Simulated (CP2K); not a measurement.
# CH3F3Si (methyltrifluorosilane): a chain of runs

Wanted: a series of 8 runs (PBE/def2-SVP, UPBE/def2-SVP) of CH3F3Si. The setting varied is the cutoff. 

Program for the calculation: CP2K 2026.2.

6 further runs of the same task are left out: 6 that didn't finish.

### Step 1. The molecule

The species is CH3F3Si (8 atoms), meant as a singlet with charge 0. As SMILES, `C[Si](F)(F)F`. The shape is that of a PBE0-D4/def2-TZVP optimisation.

Bond lengths: C1–Si2 1.828 Å, Si2–F3 1.579 Å, Si2–F4 1.579 Å, Si2–F5 1.579 Å, C1–H6 1.092 Å, C1–H7 1.092 Å, C1–H8 1.092 Å. Some angles: C1–Si2–F3 111.8°, C1–Si2–F4 111.8°, C1–Si2–F5 111.8°, F3–Si2–F4 107.1°, F3–Si2–F5 107.1°, F4–Si2–F5 107.1°, Si2–C1–H6 110.5°, Si2–C1–H7 110.5°, Si2–C1–H8 110.5°, H6–C1–H7 108.4°.

### Step 2. Energy and forces at PBE/def2-SVP (run 1)

Contents of molecule.inp:

```
&GLOBAL
   PROJECT_NAME molecule
   RUN_TYPE ENERGY_FORCE
   PRINT_LEVEL MEDIUM
&END GLOBAL
&FORCE_EVAL
   METHOD QS
   &DFT
      BASIS_SET_FILE_NAME ./def2_svp.basis
      POTENTIAL_FILE_NAME POTENTIAL
      &QS
         METHOD GAPW
         EPS_DEFAULT 1.0E-10
      &END QS
      &MGRID
         CUTOFF 200
         REL_CUTOFF 50
         NGRIDS 4
      &END MGRID
      &POISSON
         PERIODIC NONE
         POISSON_SOLVER MULTIPOLE
      &END POISSON
      &SCF
         SCF_GUESS ATOMIC
         EPS_SCF 1.0E-06
         MAX_SCF 80
         ADDED_MOS 10
         &DIAGONALIZATION
            ALGORITHM STANDARD
         &END DIAGONALIZATION
         &MIXING
            METHOD BROYDEN_MIXING
            ALPHA 0.4
            NBUFFER 4
         &END MIXING
      &END SCF
      &XC
         &XC_FUNCTIONAL PBE
         &END XC_FUNCTIONAL
      &END XC
      &PRINT
         &MOMENTS
            PERIODIC F
            REFERENCE COM
            MAX_MOMENT 1
         &END MOMENTS
         &MO ON
            ENERGIES T
            OCCUPATION_NUMBERS T
            NDIGITS 6
            &EACH
               QS_SCF 0
            &END EACH
            ADD_LAST NUMERIC
         &END MO
         &HIRSHFELD OFF
         &END HIRSHFELD
      &END PRINT
   &END DFT
   &SUBSYS
      &CELL
         ABC 10.6 9.9 10.5
         PERIODIC NONE
      &END CELL
      &COORD
         UNIT bohr
         C     -1.5217964    -0.3452530     0.9902165
         Si     1.3280995     0.2673962    -0.8624710
         F      3.7291855    -1.0340581     0.3386389
         F      1.0760101    -0.7615596    -3.6517068
         F      1.9161823     3.1860782    -1.0540892
         H     -1.8938835    -2.3719842     1.0950963
         H     -1.3044779     0.3777563     2.9103672
         H     -3.1554647     0.5739098     0.1283124
      &END COORD
      &TOPOLOGY
         &CENTER_COORDINATES
         &END CENTER_COORDINATES
      &END TOPOLOGY
      &KIND C
         BASIS_SET def2-SVP
         POTENTIAL ALL
      &END KIND
      &KIND Si
         BASIS_SET def2-SVP
         POTENTIAL ALL
      &END KIND
      &KIND F
         BASIS_SET def2-SVP
         POTENTIAL ALL
      &END KIND
      &KIND H
         BASIS_SET def2-SVP
         POTENTIAL ALL
      &END KIND
   &END SUBSYS
   &PRINT
      &FORCES ON
      &END FORCES
   &END PRINT
&END FORCE_EVAL
```

Started as:

```
OMP_NUM_THREADS=2 cp2k.psmp molecule.inp > molecule.out
```

Output:

```text
CP2K| version string:                                       CP2K version 2026.2
 CP2K| Input file name                                              molecule.inp

[... 299 lines left out ...]
  Decoupling Energy:                                              -0.0002790892
[... 21 lines left out ...]
  Decoupling Energy:                                               0.0004995257
[... 21 lines left out ...]
  Decoupling Energy:                                              -0.0001457375
[... 21 lines left out ...]
  Decoupling Energy:                                               0.0001480193
[... 21 lines left out ...]
  Decoupling Energy:                                               0.0002219024
[... 21 lines left out ...]
  Decoupling Energy:                                               0.0002231842
[... 21 lines left out ...]
  Decoupling Energy:                                               0.0002278542
[... 31 lines left out ...]
  Exchange-correlation energy:                                -17.43097376891601
[... 1 line left out ...]
  GAPW| Exc from hard and soft atomic rho1:                   -41.08447293646869
  GAPW| local Eh = 1 center integrals:                        -13.78955259929673

  Total energy:                                              -628.28506529438096

 *******************************************************************************
 *   ___                                                                       *
 *  /   \                                                                      *
 * [ABORT]                                                                     *
 *  \___/     SCF run NOT converged. To continue the calculation regardless,   *
 *    |             please set the keyword IGNORE_CONVERGENCE_FAILURE.         *
 *  O/|                                                                        *
 * /| |                                                                        *
 * / \                                                            qs_scf.F:702 *
 *******************************************************************************

 ===== Routine Calling Stack =====

            4 scf_env_do_scf
            3 qs_energies
            2 qs_forces
            1 CP2K
```

Run time: 45 s. Hardware: 2 threads of Intel Xeon Platinum 8488C (Sapphire Rapids), shared host; peak memory 0.65 GiB.

The run stopped without converging.

### Step 3. The doublet cation: energy and forces at UPBE/def2-SVP (run 2)

Contents of job.inp:

```
&GLOBAL
   PROJECT job
   RUN_TYPE ENERGY_FORCE
   PRINT_LEVEL MEDIUM
&END GLOBAL

&FORCE_EVAL
   METHOD QUICKSTEP
   &DFT
      BASIS_SET_FILE_NAME ./def2_svp.basis
      POTENTIAL_FILE_NAME POTENTIAL
      CHARGE 1
      MULTIPLICITY 2
      LSD T
      &QS
         METHOD GAPW
         EPS_DEFAULT 1.0E-10
      &END QS
      &MGRID
         CUTOFF 200
         REL_CUTOFF 50
         NGRIDS 4
      &END MGRID
      &POISSON
         PERIODIC NONE
         POISSON_SOLVER MULTIPOLE
      &END POISSON
      ! SCF settings
      &SCF
         SCF_GUESS ATOMIC
         EPS_SCF 1.0E-06
         MAX_SCF 40
         &OT ON
            MINIMIZER DIIS
            PRECONDITIONER FULL_SINGLE_INVERSE
         &END OT
         &OUTER_SCF
            EPS_SCF 1.0E-06
            MAX_SCF 10
         &END OUTER_SCF
      &END SCF
      &XC
         &XC_FUNCTIONAL PBE
         &END XC_FUNCTIONAL
      &END XC
      ! extra output
      &PRINT
         &MOMENTS
            PERIODIC F
            REFERENCE COM
            MAX_MOMENT 1
         &END MOMENTS
         &MO_CUBES
            NLUMO 3
            NHOMO -1
            WRITE_CUBE F
         &END MO_CUBES
         &HIRSHFELD OFF
         &END HIRSHFELD
      &END PRINT
   &END DFT
   ! atoms, cell and kinds
   &SUBSYS
      ! vacuum box
      &CELL
         ABC [angstrom] 10.6 9.9 10.5
         PERIODIC NONE
      &END CELL
      &COORD
         UNIT bohr
         C     -1.5217964    -0.3452530     0.9902165
         Si     1.3280995     0.2673962    -0.8624710
         F      3.7291855    -1.0340581     0.3386389
         F      1.0760101    -0.7615596    -3.6517068
         F      1.9161823     3.1860782    -1.0540892
         H     -1.8938835    -2.3719842     1.0950963
         H     -1.3044779     0.3777563     2.9103672
         H     -3.1554647     0.5739098     0.1283124
      &END COORD
      &TOPOLOGY
         &CENTER_COORDINATES
         &END CENTER_COORDINATES
      &END TOPOLOGY
      &KIND C
         BASIS_SET def2-SVP
         POTENTIAL ALL
      &END KIND
      &KIND Si
         BASIS_SET def2-SVP
         POTENTIAL ALL
      &END KIND
      &KIND F
         BASIS_SET def2-SVP
         POTENTIAL ALL
      &END KIND
      &KIND H
         BASIS_SET def2-SVP
         POTENTIAL ALL
      &END KIND
   &END SUBSYS
   ! extra output
   &PRINT
      &FORCES ON
      &END FORCES
   &END PRINT
&END FORCE_EVAL
```

Started as:

```
OMP_NUM_THREADS=2 cp2k.psmp -i job.inp > job.out 2>&1
```

Output:

```text
CP2K| version string:                                       CP2K version 2026.2
 CP2K| Input file name                                                   job.inp

[... 328 lines left out ...]
  Decoupling Energy:                                               0.0931846224
[... 148 lines left out ...]
  Decoupling Energy:                                               0.0879960142
[... 148 lines left out ...]
  Decoupling Energy:                                               0.0882985302
[... 173 lines left out ...]
  Decoupling Energy:                                               0.0872165561
[... 148 lines left out ...]
  Decoupling Energy:                                               0.0881457264
[... 160 lines left out ...]
  Core Hamiltonian energy:                                   -133.98340321069281
[... 161 lines left out ...]
  Decoupling Energy:                                               0.0882713670
[... 148 lines left out ...]
  Decoupling Energy:                                               0.0888019847
[... 158 lines left out ...]
  Exchange-correlation energy:                                -17.02958746931076
[... 1 line left out ...]
  GAPW| Exc from hard and soft atomic rho1:                   -41.07778723276961
  GAPW| local Eh = 1 center integrals:                        -13.91482250338785

  Total energy:                                              -627.67073568493015

  outer SCF iter =   11 RMS gradient =   0.16E-02 energy =       -627.6707356849
  outer SCF loop FAILED to converge after   11 iterations or  440 steps

 *******************************************************************************
 *   ___                                                                       *
 *  /   \                                                                      *
 * [ABORT]                                                                     *
 *  \___/     SCF run NOT converged. To continue the calculation regardless,   *
 *    |             please set the keyword IGNORE_CONVERGENCE_FAILURE.         *
 *  O/|                                                                        *
 * /| |                                                                        *
 * / \                                                            qs_scf.F:702 *
 *******************************************************************************

 ===== Routine Calling Stack =====

            4 scf_env_do_scf
            3 qs_energies
            2 qs_forces
            1 CP2K
--------------------------------------------------------------------------
```

Wall time 6.4 min (2 threads of Intel Xeon Platinum 8488C (Sapphire Rapids), shared host); peak memory 0.58 GiB.

The run stopped without converging.

Runs 3 to 7 aren't shown in full; the table further down has their settings and results.

### Step 4. The doublet cation: energy and gradient at UPBE/def2-SVP (run 8)

Contents of run.inp:

```
&GLOBAL
  PROJECT_NAME run
  RUN_TYPE ENERGY_FORCE
  PRINT_LEVEL MEDIUM
&END
&FORCE_EVAL
  METHOD Quickstep
  &DFT
    BASIS_SET_FILE_NAME ./def2_svp.basis
    POTENTIAL_FILE_NAME POTENTIAL
    CHARGE 1
    MULTIPLICITY 2
    LSD T
    &QS
      METHOD GAPW
      EPS_DEFAULT 1.0E-10
    &END
    &MGRID
      CUTOFF 550
      REL_CUTOFF 50
      NGRIDS 4
    &END
    &POISSON
      PERIODIC NONE
      POISSON_SOLVER MULTIPOLE
    &END
    &SCF
      SCF_GUESS ATOMIC
      EPS_SCF 1.0E-06
      MAX_SCF 40
      &OT ON
        MINIMIZER DIIS
        PRECONDITIONER FULL_SINGLE_INVERSE
      &END
      &OUTER_SCF
        EPS_SCF 1.0E-06
        MAX_SCF 10
      &END
    &END
    &XC
      &XC_FUNCTIONAL PBE
      &END
    &END
    &PRINT
      &MOMENTS
        PERIODIC F
        REFERENCE COM
        MAX_MOMENT 1
      &END
      &MO_CUBES
        NLUMO 3
        NHOMO -1
        WRITE_CUBE F
      &END
      &HIRSHFELD OFF
      &END
    &END
  &END
  &SUBSYS
    &CELL
      ABC [angstrom] 10.6 9.9 10.5
      PERIODIC NONE
    &END
    &COORD
      UNIT bohr
      C     -1.5217964    -0.3452530     0.9902165
      Si     1.3280995     0.2673962    -0.8624710
      F      3.7291855    -1.0340581     0.3386389
      F      1.0760101    -0.7615596    -3.6517068
      F      1.9161823     3.1860782    -1.0540892
      H     -1.8938835    -2.3719842     1.0950963
      H     -1.3044779     0.3777563     2.9103672
      H     -3.1554647     0.5739098     0.1283124
    &END
    &TOPOLOGY
      &CENTER_COORDINATES
      &END
    &END
    &KIND C
      BASIS_SET def2-SVP
      POTENTIAL ALL
    &END
    &KIND Si
      BASIS_SET def2-SVP
      POTENTIAL ALL
    &END
    &KIND F
      BASIS_SET def2-SVP
      POTENTIAL ALL
    &END
    &KIND H
      BASIS_SET def2-SVP
      POTENTIAL ALL
    &END
  &END
  &PRINT
    &FORCES ON
    &END
  &END
&END
```

Started as:

```
OMP_NUM_THREADS=2 cp2k.psmp -i run.inp -o run.out
```

Output:

```text
CP2K| version string:                                       CP2K version 2026.2
 CP2K| Input file name                                                   run.inp

[... 386 lines left out ...]
  Decoupling Energy:                                               0.0879727815
[... 98 lines left out ...]
  Decoupling Energy:                                               0.0879941117
[... 98 lines left out ...]
  Decoupling Energy:                                               0.0884861036
[... 98 lines left out ...]
  Decoupling Energy:                                               0.0882653473
[... 98 lines left out ...]
  Step     Update method      Time    Convergence         Total energy    Change
[... 73 lines left out ...]
  Decoupling Energy:                                               0.0896871089
[... 98 lines left out ...]
  Decoupling Energy:                                               0.0879497645
[... 98 lines left out ...]
  Decoupling Energy:                                               0.0893593722
    19 OT DIIS     0.80E-01    4.2     2.14964175      -608.3110327023 -6.72E+00
```

Wall time 20 min (2 threads of Intel Xeon Platinum 8488C (Sapphire Rapids), shared host).

Time ran out before the run finished.

### Step 5. Overview of the runs

| run | level | cutoff | iteration cap | partner | energy (Eh) | wall time |
| --- | --- | --- | --- | --- | --- | --- |
| 1 | PBE/def2-SVP | 200 | 80 | base | not converged | 45 s |
| 2 | UPBE/def2-SVP | 200 | 40 | cation | not converged | 6.4 min |
| 3 | PBE/def2-SVP | 280 | 80 | base | not converged | 73 s |
| 4 | UPBE/def2-SVP | 280 | 40 | cation | not converged | 11 min |
| 5 | PBE/def2-SVP | 400 | 80 | base | not converged | 3.4 min |
| 6 | UPBE/def2-SVP | 400 | 40 | cation | not converged | 22 min |
| 7 | PBE/def2-SVP | 550 | 80 | base | not converged | 4.3 min |
| 8 | UPBE/def2-SVP | 550 | 40 | cation | timeout | 20 min |
